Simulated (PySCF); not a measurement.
# C₅H₉NO₂: NMR shifts at several levels of theory, part 2 of 2

PySCF 2.14.0. Atoms count from 0. Earlier steps stand in the parts before.

## 7. NMR shieldings: PBE0/6-31G*

What the job is given:

```
{"job": {"kind": "nmr", "xc": "PBE0", "basis": "6-31G*", "pop": true}, "charge": 0, "multiplicity": 1}
O      1.679022     0.979383    -1.359591
N      1.988532     0.312548    -0.397394
O      3.106401    -0.066278    -0.139927
C      0.889372    -0.133007     0.531978
C      0.080135    -1.234439    -0.171436
C     -1.082558    -0.494285    -0.823803
C     -1.454557     0.541977     0.233672
C     -0.106565     1.004741     0.810911
H      1.429510    -0.496315     1.412788
H     -0.294877    -1.918312     0.607322
H      0.694290    -1.834435    -0.859016
H     -0.736009     0.005786    -1.741137
H     -1.914276    -1.161753    -1.093796
H     -2.046953     1.377095    -0.167155
H     -2.060637     0.066137     1.022491
H     -0.158707     1.223437     1.886746
H      0.240532     1.916465     0.305589
```

Method: GIAO PBE0/6-31G* NMR shielding, non-relativistic, gas phase.

Output:

```text
coarse grid: 14248 points
cycle   1  E = -400.4281750124  dE =  1.475e+00  |g| = 1.152e+00  |ddm| = 3.917e+00
cycle   2  E = -399.9435341019  dE =  4.846e-01  |g| = 2.052e+00  |ddm| = 1.983e+00
cycle   3  E = -400.6758878322  dE = -7.324e-01  |g| = 1.112e-01  |ddm| = 1.323e+00
cycle   4  E = -400.6775221884  dE = -1.634e-03  |g| = 8.108e-02  |ddm| = 1.817e-01
cycle   5  E = -400.6787946779  dE = -1.272e-03  |g| = 3.431e-02  |ddm| = 8.722e-02
cycle   6  E = -400.6790044487  dE = -2.098e-04  |g| = 1.096e-02  |ddm| = 3.300e-02
cycle   7  E = -400.6790287681  dE = -2.432e-05  |g| = 1.816e-03  |ddm| = 1.019e-02
cycle   8  E = -400.6790294410  dE = -6.729e-07  |g| = 3.600e-04  |ddm| = 2.148e-03
final grid: 137800 points
cycle   9  E = -400.6098185972  dE = -1.556e-05  |g| = 1.266e-02  |ddm| = 2.476e-02
cycle  10  E = -400.6097635769  dE =  5.502e-05  |g| = 2.136e-02  |ddm| = 2.648e-02
cycle  11  E = -400.6098515784  dE = -8.800e-05  |g| = 1.928e-03  |ddm| = 1.596e-02
cycle  12  E = -400.6098523450  dE = -7.665e-07  |g| = 5.544e-04  |ddm| = 1.814e-03
cycle  13  E = -400.6098523844  dE = -3.943e-08  |g| = 3.288e-04  |ddm| = 6.344e-04
cycle  14  E = -400.6098524058  dE = -2.140e-08  |g| = 3.530e-05  |ddm| = 2.768e-04
cycle  15  E = -400.6098524060  dE = -2.391e-10  |g| = 1.326e-05  |ddm| = 4.796e-05
converged SCF energy = -400.6098524060

GIAO shielding tensors (ppm)
atom      isotropic    diamagn.    paramagn.     s11        s22        s33       span
  0 O     -236.575     397.230    -633.805   -573.234   -350.238    213.747    786.982
  1 N     -127.385     310.108    -437.494   -230.371   -227.246     75.462    305.833
  2 O     -282.688     394.566    -677.254   -653.316   -357.872    163.125    816.440
  3 C      111.770     243.205    -131.435     86.760     96.015    152.536     65.777
  4 C      158.176     244.925     -86.749    135.745    166.292    172.491     36.747
  5 C      168.063     244.983     -76.920    146.452    177.331    180.407     33.956
  6 C      166.954     244.443     -77.490    142.813    174.978    183.070     40.257
  7 C      164.067     245.365     -81.298    142.035    167.519    182.646     40.611
  8 H       27.486      29.867      -2.382     24.566     26.174     31.717      7.151
  9 H       30.198      29.701       0.497     25.398     28.545     36.652     11.253
 10 H       29.918      29.080       0.838     25.921     28.078     35.757      9.836
 11 H       29.776      29.340       0.436     26.297     26.975     36.056      9.759
 12 H       30.322      29.053       1.270     25.865     27.718     37.385     11.520
 13 H       29.964      28.812       1.152     25.672     27.530     36.690     11.018
 14 H       30.476      29.652       0.824     25.713     28.524     37.192     11.478
 15 H       29.986      29.160       0.826     25.033     28.466     36.459     11.426
 16 H       29.648      29.310       0.337     26.140     27.495     35.308      9.168
```

Wall time 18 s (1 thread of Intel Xeon Platinum 8488C, shared host); peak memory 0.8 GiB.

Key values: δ C3 82.4, C4 33.0, C5 26.6, O2 606.9, H8 4.48, H10 2.18 ppm (means over like atoms).

## 8. Nuclear shieldings: PBE0/6-311+G(2d,p)

Settings changed since step 7:

```diff
@@ -1,2 +1,2 @@
-{"job": {"kind": "nmr", "xc": "PBE0", "basis": "6-31G*", "pop": true}, "charge": 0, "multiplicity": 1}
+{"job": {"kind": "nmr", "xc": "PBE0", "basis": "6-311+G(2d,p)", "pop": true}, "charge": 0, "multiplicity": 1}
 O      1.679022     0.979383    -1.359591
```

Method: GIAO PBE0/6-311+G(2d,p) NMR shielding, non-relativistic, gas phase.

Output:

```text
coarse grid: 14248 points
cycle   1  E = -400.4896437830  dE =  1.463e+00  |g| = 1.157e+00  |ddm| = 4.537e+00
cycle   2  E = -399.9754109694  dE =  5.142e-01  |g| = 2.149e+00  |ddm| = 2.774e+00
cycle   3  E = -400.7292053175  dE = -7.538e-01  |g| = 1.180e-01  |ddm| = 1.791e+00
cycle   4  E = -400.7299524620  dE = -7.471e-04  |g| = 1.090e-01  |ddm| = 5.164e-01
cycle   5  E = -400.7320726811  dE = -2.120e-03  |g| = 4.621e-02  |ddm| = 2.060e-01
cycle   6  E = -400.7324509320  dE = -3.783e-04  |g| = 1.084e-02  |ddm| = 6.111e-02
cycle   7  E = -400.7324741230  dE = -2.319e-05  |g| = 1.954e-03  |ddm| = 2.840e-02
cycle   8  E = -400.7324748751  dE = -7.521e-07  |g| = 4.818e-04  |ddm| = 3.414e-03
final grid: 137800 points
cycle   9  E = -400.7350428750  dE = -5.740e-05  |g| = 1.346e-02  |ddm| = 1.226e-01
cycle  10  E = -400.7349806554  dE =  6.222e-05  |g| = 2.288e-02  |ddm| = 5.845e-02
cycle  11  E = -400.7350755328  dE = -9.488e-05  |g| = 2.033e-03  |ddm| = 3.599e-02
cycle  12  E = -400.7350762281  dE = -6.953e-07  |g| = 8.052e-04  |ddm| = 3.266e-03
cycle  13  E = -400.7350763114  dE = -8.326e-08  |g| = 4.843e-04  |ddm| = 1.501e-03
cycle  14  E = -400.7350763557  dE = -4.425e-08  |g| = 6.919e-05  |ddm| = 6.971e-04
cycle  15  E = -400.7350763566  dE = -9.313e-10  |g| = 1.483e-05  |ddm| = 1.959e-04
converged SCF energy = -400.7350763566

GIAO shielding tensors (ppm)
atom      isotropic    diamagn.    paramagn.     s11        s22        s33       span
  0 O     -285.067     394.888    -679.955   -635.888   -400.264    180.951    816.839
  1 N     -162.430     311.138    -473.568   -277.652   -266.265     56.628    334.281
  2 O     -325.161     392.413    -717.573   -702.726   -398.385    125.629    828.355
  3 C       98.814     237.874    -139.060     72.048     81.789    142.605     70.557
  4 C      147.449     243.853     -96.405    122.723    156.083    163.539     40.816
  5 C      159.013     242.422     -83.409    135.968    168.960    172.111     36.142
  6 C      157.876     240.608     -82.732    131.554    166.384    175.689     44.135
  7 C      154.396     240.442     -86.047    130.111    157.967    175.109     44.998
  8 H       26.640      28.821      -2.181     23.741     25.563     30.618      6.877
  9 H       29.793      30.611      -0.818     25.003     28.074     36.303     11.300
 10 H       29.441      30.181      -0.740     25.477     27.440     35.406      9.929
 11 H       29.392      30.966      -1.574     25.990     26.707     35.478      9.488
 12 H       29.846      30.376      -0.530     25.431     27.132     36.976     11.545
 13 H       29.482      29.612      -0.130     25.263     26.990     36.194     10.931
 14 H       30.109      30.696      -0.587     25.261     28.187     36.880     11.619
 15 H       29.513      29.544      -0.031     24.654     27.799     36.086     11.432
 16 H       29.193      29.529      -0.335     25.814     26.954     34.812      8.998
```

Wall time 55 s (1 thread of Intel Xeon Platinum 8488C, shared host); peak memory 1.2 GiB.

Key values: δ C3 87.6, C4 35.5, C5 28.0, O2 651.7, H8 4.87, H10 2.19 ppm (means over like atoms).

## 9. Comparing the runs: NMR shifts

Shifts (ppm) of some atoms, chosen among heavy atoms and hydrogens apart, means over like atoms, with basis size and wall time:

```
               run    C3    C4    H8   H10     O2     O0     N1  functions   time
    B97-D/pcSseg-1  88.0  37.8  4.57  2.24  657.6  606.9  402.6        181   39 s
      PBE/pcSseg-1  89.5  38.1  4.59  2.23  671.5  617.8  409.0        181   37 s
       PBE0/STO-3G  69.4  35.0  4.02  1.55  603.4  577.7  201.2         49  5.8 s
        PBE0/6-31G  87.8  35.4  4.70  2.32  673.9  624.2  408.2         90   12 s
       PBE0/6-31G*  82.4  33.0  4.48  2.18  606.9  560.8  386.8        130   18 s
PBE0/6-311+G(2d,p)  87.6  35.5  4.87  2.19  651.7  611.6  424.3        270   55 s
          measured  87.0  32.6     –     –      –      –      –          –      –
```

Measured: solution, not stated per compound (mostly CDCl3 or CCl4); Pretsch, Buehlmann, Badertscher, Structure Determination of Organic Compounds, 4th ed. (2009).

## 10. Summary of results

The summary covers parts 1 to 2.

```
                                                                quantity                                                  value
                                                             point group                                                     C1
                                    rotational constants (main isotopes)                                   4.06, 1.55, 1.50 GHz
13C shifts against TMS (B97-D/pcSseg-1, means over atoms taken as alike)                                   88.0, 37.8, 30.0 ppm
 1H shifts against TMS (B97-D/pcSseg-1, means over atoms taken as alike)                       4.57, 2.24, 2.06, 1.91, 1.52 ppm
                                 17O shifts against H2O (B97-D/pcSseg-1)                                       657.6, 606.9 ppm
                                 15N shifts against NH3 (B97-D/pcSseg-1)                                              402.6 ppm
                                measured, and computed on the same scale  C3 δ 87.0, 88.0; C4 δ 32.6, 37.8; C5 δ 24.8, 30.0 ppm
                                                range of the shift of N1                                     201.2 to 424.3 ppm
                                           property runs in this session        6, of which 0 failed and 1 gave unsound results
```

What this shows: Single values in the summary come from the first run of each kind that ended normally (B97-D/pcSseg-1), which need not be the best level. The optimisation took 6 steps and gained 0.161 eV; among the close pairs (by a distance rule), N1–C3 changed most, from 1.453 to 1.507 Å. No frequency check was run at this level, so the end point may be a saddle. H8 (hydrogen on an sp3 CH bonded to N) lies farthest downfield among hydrogen, at 4.57 ppm; its carbon carries N, which withdraws density. Against the measured 13C shifts the unscaled results are off by 3.8 ppm on average (signed mean +3.8, 3 signals). Vibration, temperature and solvent are missing from the calculation, and it holds one conformer, so part of the miss against the measured shifts is not the functional's. In ppm, N1 moves most: its shift spreads over 223.1 ppm, from 201.2 (PBE0/STO-3G) to 424.3 (PBE0/6-311+G(2d,p)). A minimal basis is unusable for shieldings, so that end is no result. For the 3 measured 13C shifts, PBE0/6-311+G(2d,p) misses least (2.2 ppm, 55 s) and PBE0/STO-3G most (8.9 ppm, 5.8 s). One molecule ranks no method: errors cancel, and vibration and temperature are missing from all runs.
